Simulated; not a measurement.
# NbPO4: a trial structure relaxed, part 3 of 4

Aim: relax a trial structure of NbPO4 and see where it ends.

DFT PBE, scalar-relativistic, plane waves, PAW. The steps go on from the part before.

## 4. Relaxation on the finer mesh

The end of the coarse run is made exact in the group found at a tolerance of 0.06 Å and reduced to its primitive cell.

input.yaml

```yaml
crystal:
  lattice:
    - [0.0, 3.8746126322, 3.8746126322]
    - [3.8746126322, 0.0, 3.8746126322]
    - [3.8746126322, 3.8746126322, 0.0]
  atoms:
    - { symbol: Nb, position: [0.0, 0.0, 0.0] }
    - { symbol: P, position: [0.5, 0.5, 0.5], spin: 1.55 }
    - { symbol: O, position: [0.8627812037, 0.8627812037, 0.4116563888], spin: -0.44 }
    - { symbol: O, position: [0.8627812037, 0.4116563888, 0.8627812037], spin: -0.44 }
    - { symbol: O, position: [0.4116563888, 0.8627812037, 0.8627812037], spin: -0.44 }
    - { symbol: O, position: [0.8627812037, 0.8627812037, 0.8627812037], spin: -0.44 }
basis:
  ecutwfc: 420
kpoints:
  mp_grid: { grid: [8, 8, 8] }
hamiltonian:
  xc: pbe
scf:
  occupations: { method: gaussian, width: 0.1 }
output:
  forces: true
  stress: true
  eigenvalues: true
  populations: true
magnetization:
  spin_polarized: true
relax:
  adjacent_minimum: "off"
  f_tol: 0.01
  max_steps: 80
  cell: { stress_tol: 0.05 }
```

On the command line:

```
> dft run input.yaml --threads 1 --pin off --max-ram 2048MiB --backend cpu --events-out ev --progress --plain --runs-dir out
```

Log:

```text
Warning: RAYON_NUM_THREADS=1 ignored (pool sized by the plan → 1); use --threads N
Engine: dft, aarch64-unknown-linux-gnu
Pseudopotentials: kind: paw
Pseudopotential: Nb, paw, valence charge 13, recommended cutoff 420 eV (normal), Nb.paw
Pseudopotential: P, paw, valence charge 5, recommended cutoff 420 eV (normal), P.paw
Pseudopotential: O, paw, valence charge 6, recommended cutoff 420 eV (normal), O.paw
Functional definition: PBE
  parameter kappa = 0.804
  parameter beta = 0.06672455060314922
  exchange = pbe_x(kappa = kappa, mu = beta*pi^2/3)
  correlation = pbe_c(beta = beta)
Crystal: 6 atoms, lattice volume = 116.336 Å³
Basis set: ecut = 420 eV, 2229 PW (Γ), exchange–correlation on 80×80×80 points (8 copies of the dense FFT grid, shifted against one another)
Bands: 29, of which v1, the nominal top of the filled ones, is band 21 counted from 1 (20 counted from 0)
Symmetry: 24 space group operations
Space group: F-43m (ITA 216), of the structure as read, at distance tolerance 4.9e-5 Å
Magnetic group: BNS 216.74 (UNI 1576), of the structure as read, at distance tolerance 4.9e-5 Å
k-points: 29 of 512 (time reversal used)
Non-local potential: Nb, projectors of the file, l = 0: 3, l = 1: 2, l = 2: 2, l = 3: 1
Non-local potential: P, projectors of the file, l = 0: 2, l = 1: 2, l = 2: 2
Non-local potential: O, projectors of the file, l = 0: 2, l = 1: 2, l = 2: 1
PAW form: soft (Blöchl's): semilocal exchange-correlation on the pseudo side does not see the compensation charge
PAW one-centre angular grid: Nb, 590 points (default); XC on 64 Gauss nodes
PAW one-centre angular grid: P, 110 points (default); XC on 64 Gauss nodes
PAW one-centre angular grid: O, 110 points (default); XC on 64 Gauss nodes
Initial density: superposition of atomic densities (chi_scale 0.1, normalization cell, long waves kept (reshape's long-wave potential 0.03 eV rms))
Starting moments: Σ|m| = 3.31 μB on 5 of 6 sites
Initial wavefunctions: pseudopotential atomic-orbital guess
Functional: x = pbe(κ = 0.804, μ = 0.2195149727645171), c = pbe(β = 0.06672455060314922)
SCF iter   1: F=—  HF=-7567.324452 eV  |F-HF|=—  |Δ(HF+E_count)|=         —  Δρ=3.33e-2 (↑3.33e-2 ↓2.73e-2)  dr2=7.30e0  dr2_m=3.79e-2  M=0.000 μB ∫|m|=3.332 μB  β_m=0.30  ethr=3.10e-3  ⟨swp⟩=6.0  Hψ=7479  notcnv=0  defer=3
Mixer restart at iter 1: flushing history
preconditioner: auto → Kerker (q_TF=auto, 2.302 Å⁻¹)  [metal: Δε(μ)=0.009 eV  Ē_g=9.405 eV  σ=0.100 eV  W_gap=0.05  n_scr=26 (ndim 8)  ℏωp=20.1 eV  f_vac=0.100  D(μ)=5.76/eV (n_scr^D=58)]
spin=Collinear: Kerker preconditioning applied to the charge; magnetization (m = ρ↑ − ρ↓) channel mixes plain (no charge-response kernel on spin).
SCF iter   2: F=—  HF=-7566.615770 eV  |F-HF|=—  |Δ(HF+E_count)|=   7.09e-1  Δρ=1.80e-2 (↑1.80e-2 ↓1.63e-2)  dr2=2.34e0  dr2_m=1.53e-2  M=0.000 μB ∫|m|=3.280 μB  β_m=0.43  ethr=3.10e-3  ⟨swp⟩=2.8  Hψ=3384  notcnv=0  defer=140
SCF iter   3: F=—  HF=-7568.231082 eV  |F-HF|=—  |Δ(HF+E_count)|=    1.62e0  Δρ=1.09e-2 (↑1.09e-2 ↓1.06e-2)  dr2=9.99e-1  dr2_m=1.38e-3  M=0.000 μB ∫|m|=3.181 μB  β_m=0.72  ethr=3.10e-3  ⟨swp⟩=2.7  Hψ=2698  notcnv=0  defer=139
SCF iter   4: F=—  HF=-7568.860081 eV  |F-HF|=—  |Δ(HF+E_count)|=   6.29e-1  Δρ=4.12e-3 (↑3.83e-3 ↓4.12e-3)  dr2=1.71e-1  dr2_m=4.78e-4  M=0.000 μB ∫|m|=3.134 μB  β_m=0.86  ethr=2.38e-3  ⟨swp⟩=2.3  Hψ=3238  notcnv=0  defer=104
SCF iter   5: F=—  HF=-7568.905963 eV  |F-HF|=—  |Δ(HF+E_count)|=         —  Δρ=8.16e-3 (↑8.16e-3 ↓2.62e-3)  dr2=8.52e-2  dr2_m=2.87e-2  M=0.000 μB ∫|m|=3.676 μB  β_m=0.86  ethr=4.08e-4  ⟨swp⟩=2.6  Hψ=3045  notcnv=0  defer=104
Mixer restart at iter 5: flushing history
SCF iter   6: F=—  HF=-7568.962747 eV  |F-HF|=—  |Δ(HF+E_count)|=   5.68e-2  Δρ=4.47e-3 (↑4.47e-3 ↓2.90e-3)  dr2=6.57e-2  dr2_m=1.02e-2  M=0.000 μB ∫|m|=3.896 μB  β_m=0.93  ethr=2.03e-4  ⟨swp⟩=2.0  Hψ=2803  notcnv=0  defer=104
SCF iter   7: F=—  HF=-7568.944122 eV  |F-HF|=—  |Δ(HF+E_count)|=   1.86e-2  Δρ=9.40e-4 (↑8.46e-4 ↓9.40e-4)  dr2=7.01e-3  dr2_m=2.55e-4  M=0.000 μB ∫|m|=3.921 μB  β_m=0.96  ethr=1.57e-4  ⟨swp⟩=2.0  Hψ=2847  notcnv=0  defer=104
SCF iter   8: F=—  HF=-7568.949721 eV  |F-HF|=—  |Δ(HF+E_count)|=   5.60e-3  Δρ=2.26e-3 (↑2.26e-3 ↓4.68e-4)  dr2=8.68e-3  dr2_m=1.61e-3  M=0.000 μB ∫|m|=3.800 μB  β_m=0.98  ethr=1.67e-5  ⟨swp⟩=2.4  Hψ=2834  notcnv=0  defer=109
SCF iter   9: F=—  HF=-7568.953749 eV  |F-HF|=—  |Δ(HF+E_count)|=   4.03e-3  Δρ=2.99e-4 (↑2.99e-4 ↓2.31e-4)  dr2=9.81e-4  dr2_m=1.76e-5  M=0.000 μB ∫|m|=3.776 μB  β_m=0.99  ethr=1.67e-5  ⟨swp⟩=2.0  Hψ=2458  notcnv=0  defer=112
SCF iter  10: F=—  HF=-7568.954990 eV  |F-HF|=—  |Δ(HF+E_count)|=   1.24e-3  Δρ=1.35e-4 (↑1.35e-4 ↓1.07e-4)  dr2=2.02e-4  dr2_m=1.90e-6  M=0.000 μB ∫|m|=3.779 μB  β_m=1.00  ethr=2.34e-6  ⟨swp⟩=2.0  Hψ=2657  notcnv=0  defer=112
SCF iter  11: F=—  HF=-7568.955409 eV  |F-HF|=—  |Δ(HF+E_count)|=   4.18e-4  Δρ=1.25e-4 (↑1.25e-4 ↓3.88e-5)  dr2=5.85e-5  dr2_m=2.50e-6  M=0.000 μB ∫|m|=3.782 μB  β_m=1.00  ethr=4.82e-7  ⟨swp⟩=2.0  Hψ=2617  notcnv=0  defer=112
SCF iter  12: F=—  HF=-7568.955354 eV  |F-HF|=—  |Δ(HF+E_count)|=   5.49e-5  Δρ=4.27e-5 (↑4.27e-5 ↓9.62e-6)  dr2=6.27e-6  dr2_m=5.38e-7  M=0.000 μB ∫|m|=3.780 μB  β_m=1.00  ethr=1.39e-7  ⟨swp⟩=2.1  Hψ=2367  notcnv=0  defer=112
SCF iter  13: F=—  HF=-7568.955355 eV  |F-HF|=—  |Δ(HF+E_count)|=   1.18e-6  Δρ=6.52e-6 (↑6.52e-6 ↓2.72e-6)  dr2=1.53e-7  dr2_m=5.44e-9  M=0.000 μB ∫|m|=3.779 μB  β_m=1.00  ethr=1.49e-8  ⟨swp⟩=2.0  Hψ=2409  notcnv=0  defer=112
SCF iter  14: F=—  HF=-7568.955355 eV  |F-HF|=—  |Δ(HF+E_count)|=   1.52e-7  Δρ=1.47e-6 (↑1.47e-6 ↓1.32e-6)  dr2=1.07e-8  dr2_m=1.22e-10  M=0.000 μB ∫|m|=3.779 μB  β_m=1.00  ethr=3.65e-10  ⟨swp⟩=2.2  Hψ=2448  notcnv=0  defer=112
SCF iter  15: F=-7568.955355 eV  HF=-7568.955355 eV  |F-HF|=2.95e-9  |Δ(HF+E_count)|=   1.58e-8  Δρ=1.06e-6 (↑1.06e-6 ↓3.01e-7)  dr2=4.00e-9  dr2_m=1.69e-10  M=0.000 μB ∫|m|=3.779 μB  ethr=2.56e-11  ⟨swp⟩=8.7  Hψ=7577  notcnv=0
SCF 1 converged in 15 iterations: F = -7568.955355 eV  dr2 = 4.00e-9
relax step   1: F+E_penalty+E_count = -7568.95535528 eV  Δ(F+E_penalty+E_count) = +0.000e0 eV  max|allowed force component| = 8.717e-3 eV/Å  Δτ_max = 0.0000 Å  P = +0.234 GPa  Ω = 116.336 Å³  (15 SCF iters, dr2 threshold 1.00e-7 eV, accepted)
[... 16 lines left out ...]
relax step   2: F+E_penalty+E_count = -7568.95436326 eV  Δ(F+E_penalty+E_count) = +9.920e-4 eV  max|allowed force component| = 2.752e-3 eV/Å  Δτ_max = 0.0020 Å  P = +0.063 GPa  Ω = 116.882 Å³  energy of the carried Pulay correction = -1.417e-3 eV  (8 SCF iters, dr2 threshold 1.37e-7 eV, accepted)
[... 12 lines left out ...]
relax step   3: F+E_penalty+E_count = -7568.95390218 eV  Δ(F+E_penalty+E_count) = +4.611e-4 eV  max|allowed force component| = 3.425e-4 eV/Å  Δτ_max = 0.0007 Å  P = -0.001 GPa  Ω = 117.072 Å³  energy of the carried Pulay correction = -1.909e-3 eV  (8 SCF iters, dr2 threshold 9.83e-9 eV, accepted)
[... 15 lines left out ...]
relax step   4: F+E_penalty+E_count = -7568.95582808 eV  Δ(F+E_penalty+E_count) = -1.926e-3 eV  max|allowed force component| = 2.915e-4 eV/Å  Δτ_max = 0.0000 Å  P = +0.029 GPa  Ω = 117.072 Å³  stress off target by 2.95e-2 GPa  SCF on the basis re-selected at this cell (its energy is not comparable with the rows above)  (10 SCF iters)
basis re-selected at this cell: Δ(F+E_penalty+E_count) = -1.926e-3 eV, ΔP = +0.030 GPa vs the last step (what re-selecting the basis moved, of the pressure what is left beyond the Pulay correction that the steps carried, after the strain that the cell walked since its last selection, with what the two solves' SCF thresholds leave and, on support functions, any second-order correction that the steps lacked; it is no measure of the basis error at this ecutwfc). This SCF's stress stands 2.95e-2 GPa from its target on what of the cell is left free (relax.cell.stress_tol is 5.00e-2 GPa) and its largest allowed force component is 2.92e-4 eV/Å (relax.f_tol is 1.00e-2 eV/Å): within both
SCF converged after 10 iterations
Magnetization: 0.0000 μB (21.0000 up, 21.0000 down)
Absolute magnetization: 3.8136 μB (∫|ρ↑−ρ↓|, with the PAW one-centre terms)
Spin contamination: 1.3472 ħ² per cell (⟨S²⟩ above its minimum at these occupations)
Per-site moments (μB) at R_I (Å): [(0.03776214725772543, 0.7602230212523559), (1.423114992913165, 1.318039302807147), (-0.4060790862700846, 0.7602230212523563), (-0.40607908627008366, 0.7602230212523563), (-0.40607908627008404, 0.7602230212523563), (-0.4060790862700834, 0.7602230212523559)]
Free energy (F): -7568.955828 eV
Harris-Foulkes:  -7568.955828 eV  (|F-HF|=1.82e-12)
Internal energy: -7568.920962 eV  (E = F + TS)
E sigma→0 (E₀):  -7568.938395 eV
Entropy (-TS):   -0.034866 eV (-5.811 meV/atom)
Fermi energy:    2.211162 eV
--- Per-component energies (eV) ---
  E_band       = -383.712406
  E_kinetic    = 1144.010429
  E_local      = -3752.582149  (includes V_loc(G=0)·N_el)
  E_nonlocal   = 345.102996
  E_hartree    = 1384.650226
  E_xc         = -522.035795
  E_vxc        = -636.285481  (∫ρ·V_xc dr)
  E_paw        = -4270.671998  (= ΣΔE_a)
  E_vpaw       = -253.268011  (= ΣTr[D̂ρ^β])
  E_aug_tail   = 0.009313  (compensation charges beyond the density's cutoff)
  E_ewald      = -1897.403985
  E_smearing   = -0.034866  (= −TS)
  E_closure    = -0.000000  (closes the sum)
  Σ components = -7568.955828   (vs F -7568.955828, Δ=0.00e0)
--- Forces (eV/Å), atoms counted from 1 ---
  atom   1  Nb     0.00000000     0.00000000     0.00000000
  atom   2  P     -0.00000000    -0.00000000     0.00000000
  atom   3  O     -0.00029155    -0.00029155     0.00029155
  atom   4  O     -0.00029155     0.00029155    -0.00029155
  atom   5  O      0.00029155    -0.00029155    -0.00029155
  atom   6  O      0.00029155     0.00029155     0.00029155
  max |Σ_I F_I| component: 3.04e-16 eV/Å
--- Stress (GPa, compression-positive) ---
        0.029465       0.000000       0.000000
        0.000000       0.029465       0.000000
        0.000000       0.000000       0.029465
  P = ⅓ Tr σ = 0.0295 GPa (0.295 kbar)
--- Band table (eV; the first three rows and the last of 58) ---
  k-point 0 ↑: bands = ["-51.3889", "-27.8586", "-27.8586", "-27.8586", "-14.1914", "-13.0127", "-13.0127", "-13.0127", "-7.3915", "-0.6715", "-0.5328", "-0.5328", "-0.1402", "-0.1402", "-0.1402", "0.7866", "0.7866", "0.7866", "2.2134", "2.2134", "2.2134", "2.4397", "2.4397", "2.4397", "7.4675", "7.4675", "7.6752", "9.4893", "9.4893"]
[... 3 lines left out ...]
--- Relaxed structure (3 steps of the walk, 3 accepted, 1 SCFs on fresh bases) ---
  F+E_penalty+E_count = -7568.95582808 eV   max|allowed force component| = 2.915e-4 eV/Å   (the final SCF, on the basis selected at the relaxed cell)
  cell:  # Å, volume = 117.0725 Å³
    - [-1.6430584426387927e-33, 3.8827692702245615, 3.8827692702245615]
    - [3.8827692702245615, -1.6846573783761044e-33, 3.8827692702245615]
    - [3.8827692702245615, 3.8827692702245615, -2.2258416189012257e-33]
  atoms:
    - { symbol: Nb, position: [-1.1659253403760593e-20, -1.632295476526331e-20, 2.0986656126768703e-20] }
    - { symbol: P, position: [0.5, 0.5, 0.5] }
    - { symbol: O, position: [0.8629797179444827, 0.8629797179444827, 0.41106084616655214] }
    - { symbol: O, position: [0.8629797179444827, 0.41106084616655214, 0.8629797179444826] }
    - { symbol: O, position: [0.41106084616655214, 0.8629797179444827, 0.8629797179444826] }
    - { symbol: O, position: [0.8629797179444827, 0.8629797179444827, 0.8629797179444827] }
--- Löwdin populations: 6 sites ---
  site symbol       q [e]    m [muB]
     0     Nb     11.6636     0.1778
     1      P      4.4089     1.8156
     2      O      6.4226    -0.5021
     3      O      6.4226    -0.5021
     4      O      6.4226    -0.5021
     5      O      6.4226    -0.5021
  spilling = 0.005643 (of n_electrons = 42.000000)
```

It took 80 s on 1 thread of Arm Neoverse V2, shared host; peak memory 0.46 GiB.

Relaxation path:

| step | energy from step 1 (eV/cell) | largest force component (eV/Å) | pressure (GPa) | volume (Å³) |
| --- | --- | --- | --- | --- |
| 1 | 0.0000 | 0.0087 | 0.23 | 116.34 |
| 2 | 0.0010 | 0.0028 | 0.06 | 116.88 |
| 3 | 0.0015 | 0.0003 | 0.00 | 117.07 |
| 4 | -0.0005 | 0.0003 | 0.03 | 117.07 |

Step 1 is the start. Step 4 repeats the geometry before it on a plane-wave basis chosen anew for that cell, so its energy need not be comparable with the rows above.

Lengths and angles in the start's conventional setting:

|  | before | after | change |
| --- | --- | --- | --- |
| a (Å) | 7.749 | 7.766 | +0.2 % |
| b (Å) | 7.749 | 7.766 | +0.2 % |
| c (Å) | 7.749 | 7.766 | +0.2 % |
| volume (Å³/atom) | 19.39 | 19.51 | +0.6 % |
| shortest distance (Å) | 1.842 | 1.843 | +0.1 % |
| space group (0.01 Å) | F-43m | F-43m | same |

The run keeps the 24 symmetry operations of the start, so it could not have lowered the symmetry.

By site:

```
atom  moment in the atom's sphere (μB)  Löwdin electrons
 Nb1                              0.04             11.66
  P2                              1.42              4.41
  O3                             -0.41              6.42
  O4                             -0.41              6.42
  O5                             -0.41              6.42
  O6                             -0.41              6.42
```

The Löwdin counts miss 0.24 of the 42 electrons, which the atomic orbitals do not span, so they are no charges.

(Continued in part 4 of 4.)
